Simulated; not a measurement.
# CdIn4: what a guessed cell relaxes into, part 2 of 2

Aim: relax a trial structure of CdIn4 and see where it ends.

DFT PBE, scalar-relativistic, plane waves, PAW. Earlier steps stand in the parts before.

## 4. Relaxation on the finer mesh

The end of the coarse run is made exact in the group found at a tolerance of 0.06 Å and reduced to its primitive cell.

The input, input.yaml:

```yaml
crystal:
  lattice:
    - [-3.3846211282, 3.3846211282, 3.3846211282]
    - [3.3846211282, -3.3846211282, 3.3846211282]
    - [3.3846211282, 3.3846211282, -3.3846211282]
  atoms:
    - { symbol: Cd, position: [0.0, 0.0, 0.0] }
    - { symbol: In, position: [0.0, 0.0, 0.5] }
    - { symbol: In, position: [0.5, 0.0, 0.0] }
    - { symbol: In, position: [0.5, 0.5, 0.5] }
    - { symbol: In, position: [0.0, 0.5, 0.0] }
basis:
  ecutwfc: 420
kpoints:
  mp_grid: { grid: [8, 8, 8] }
hamiltonian:
  xc: pbe
scf:
  occupations: { method: gaussian, width: 0.1 }
output:
  forces: true
  stress: true
  eigenvalues: true
  write_density: true
  write_potential: true
  elf: true
  volumetric_format: npy
relax:
  adjacent_minimum: "off"
  f_tol: 0.01
  max_steps: 80
  cell: { stress_tol: 0.05 }
```

On the command line:

```sh
$ dft run input.yaml --threads 1 --pin off --max-ram 2048MiB --backend cpu --events-out ev --progress --plain --runs-dir out
```

The log of the run, cut to the lines that bear on the results:

```text
Warning: RAYON_NUM_THREADS=1 ignored (pool sized by the plan → 1); use --threads N
[...]
Pseudopotentials: kind: paw
Pseudopotential: Cd, paw, valence charge 20, recommended cutoff 420 eV (normal), Cd.paw
Pseudopotential: In, paw, valence charge 13, recommended cutoff 420 eV (normal), In.paw
Functional definition: PBE
[...]
Crystal: 5 atoms, lattice volume = 155.092 Å³
Basis set: ecut = 420 eV, 3043 PW (Γ), exchange–correlation on 80×80×80 points (8 copies of the dense FFT grid, shifted against one another)
Bands: 44, of which v1, the nominal top of the filled ones, is band 36 counted from 1 (35 counted from 0)
Symmetry: 48 space group operations
Space group: Im-3m (ITA 229), of the structure as read, at distance tolerance 5.4e-5 Å
k-points: 29 of 512
[...]
SCF iter   1: F=—  HF=-30644.852080 eV  |F-HF|=—  |Δ(HF+E_count)|=         —  Δρ=1.05e-3  dr2=3.71e-3  ethr=1.77e-3  ⟨swp⟩=6.8  Hψ=4906  notcnv=0
[...]
        0.000346      -0.000000      -0.000000
       -0.000000       0.000346      -0.000000
        0.000000       0.000000       0.000346
  P = ⅓ Tr σ = 0.0003 GPa (0.003 kbar)
--- Band table (eV; the first three rows and the last of 29) ---
[...]
--- Relaxed structure (3 steps of the walk, 3 accepted, 1 SCFs on fresh bases) ---
  F+E_penalty+E_count = -30644.85427773 eV   max|allowed force component| = 2.322e-28 eV/Å   (the final SCF, on the basis selected at the relaxed cell)
  cell:  # Å, volume = 156.5852 Å³
    - [-3.3954462826341234, 3.3954462826341234, 3.3954462826341234]
    - [3.3954462826341234, -3.3954462826341234, 3.3954462826341234]
    - [3.3954462826341234, 3.3954462826341234, -3.3954462826341234]
  atoms:
    - { symbol: Cd, position: [-1.2947513987059931e-36, -2.259795002137637e-36, -2.5987642524536098e-36] }
    - { symbol: In, position: [0.0, 0.0, 0.5000000000000001] }
    - { symbol: In, position: [0.5000000000000001, 0.0, 0.0] }
    - { symbol: In, position: [0.5000000000000001, 0.5000000000000001, 0.5000000000000001] }
    - { symbol: In, position: [0.0, 0.5000000000000001, 0.0] }
```

It took 45 s on 1 thread of Arm Neoverse V2, shared host; peak memory 0.48 GiB.

Relaxation path:

```csv
step,energy from step 1 (eV/cell),largest force component (eV/Å),pressure (GPa),volume (Å³)
1,0.0000,0.0000,0.26,155.09
2,-0.0009,0.0000,0.05,156.29
3,-0.0009,0.0000,0.00,156.59
4,-0.0012,0.0000,0.00,156.59
```

Step 1 is the start. Step 4 repeats the geometry before it on a plane-wave basis chosen anew for that cell, so its energy need not be comparable with the rows above.

Lengths and angles in the start's conventional setting:

|  | before | after | change |
| --- | --- | --- | --- |
| a (Å) | 6.769 | 6.791 | +0.3 % |
| b (Å) | 6.769 | 6.791 | +0.3 % |
| c (Å) | 6.769 | 6.791 | +0.3 % |
| volume (Å³/atom) | 31.02 | 31.32 | +1.0 % |
| shortest distance (Å) | 2.931 | 2.941 | +0.3 % |
| space group (0.01 Å) | Im-3m | Im-3m | same |

The run keeps the 48 symmetry operations of the start, so it could not have lowered the symmetry.

The maps below are laid out on this run's own conventional cell (a, b, c = 6.791, 6.791, 6.791 Å).

Density in a lattice plane of the grid's cell (edges 6.79 and 6.79 Å, at 0.250 of the third edge), which holds In.

Values in e/Å³, 12 rows by 12 columns:
```
 0.09  0.11  0.21  0.31  0.19  0.08  0.05  0.08  0.19  0.31  0.21  0.11
 0.11  0.21  1.34  3.71  1.33  0.19  0.09  0.19  1.33  3.71  1.33  0.21
 0.12  0.31  3.71 11.43  3.71  0.31  0.12  0.31  3.71 11.43  3.71  0.31
 0.09  0.19  1.33  3.71  1.34  0.21  0.11  0.21  1.33  3.71  1.33  0.19
 0.05  0.08  0.19  0.31  0.21  0.11  0.09  0.11  0.21  0.31  0.19  0.08
 0.04  0.05  0.09  0.12  0.11  0.09  0.08  0.09  0.11  0.12  0.09  0.05
 0.05  0.08  0.19  0.31  0.21  0.11  0.09  0.11  0.21  0.31  0.19  0.08
 0.09  0.19  1.33  3.71  1.33  0.21  0.11  0.21  1.34  3.71  1.33  0.19
 0.12  0.31  3.71 11.43  3.71  0.31  0.12  0.31  3.71 11.43  3.71  0.31
 0.11  0.21  1.33  3.71  1.33  0.19  0.09  0.19  1.33  3.71  1.34  0.21
 0.09  0.11  0.21  0.31  0.19  0.08  0.05  0.08  0.19  0.31  0.21  0.11
 0.08  0.09  0.11  0.12  0.09  0.05  0.04  0.05  0.09  0.12  0.11  0.09
```
Columns run along the first of these edges and rows up along the second, over one cell in 12 and 12 even steps from the bottom left corner. Atoms in the plane (fractional): In at (0.25, 0.75), In at (0.75, 0.25), In at (0.25, 0.25), In at (0.75, 0.75).

ELF in the same plane.

Ten even steps from '0' (0.00) to '9' (0.31):
```
667999999875557899999976
789988888897779888888998
998887789889898898778899
998861016889998861016889
998840004889998840004889
998861016889998861016889
898898778889999887789889
779888888998789988888897
557899999976667999999875
446899999875557899999864
557899999976667999999875
779888888998789988888897
898898778899998887789889
998861016889998861016889
998840004889998840004889
998861016889998861016889
999887789889898898778889
789988888897779888888998
667999999875557899999976
557899999864446899999875
```
Columns run along the first of these edges and rows up along the second, over one cell in 24 and 20 even steps from the bottom left corner. Atoms in the plane (fractional): In at (0.25, 0.75), In at (0.75, 0.25), In at (0.25, 0.25), In at (0.75, 0.75).

Both are smooth fields of the valence electrons: close to the nuclei they are not physical.

## 5. Outcome

What follows sums up all 2 parts. Changes of volume or cell count from the first structure of part 1.

| quantity | value |
| --- | --- |
| symmetry at the end (tolerance 0.05 Å) | space group Im-3m (No. 229) |
| conventional cell | a = 6.791 Å, b = 6.791 Å, c = 6.791 Å, α = 90.00°, β = 90.00°, γ = 90.00° |
| volume | 31.32 Å³/atom |
| energy over the elements | +0.20 eV/atom |
| gap on the mesh | none (metal) |

**Reading.** The space group Im-3m (No. 229) is kept, and the volume per atom grows by 29.8 % from the first guess. With a positive formation energy it can't be a ground state. No finished test with a distortion of lower symmetry is shown, so the end may be a saddle point.
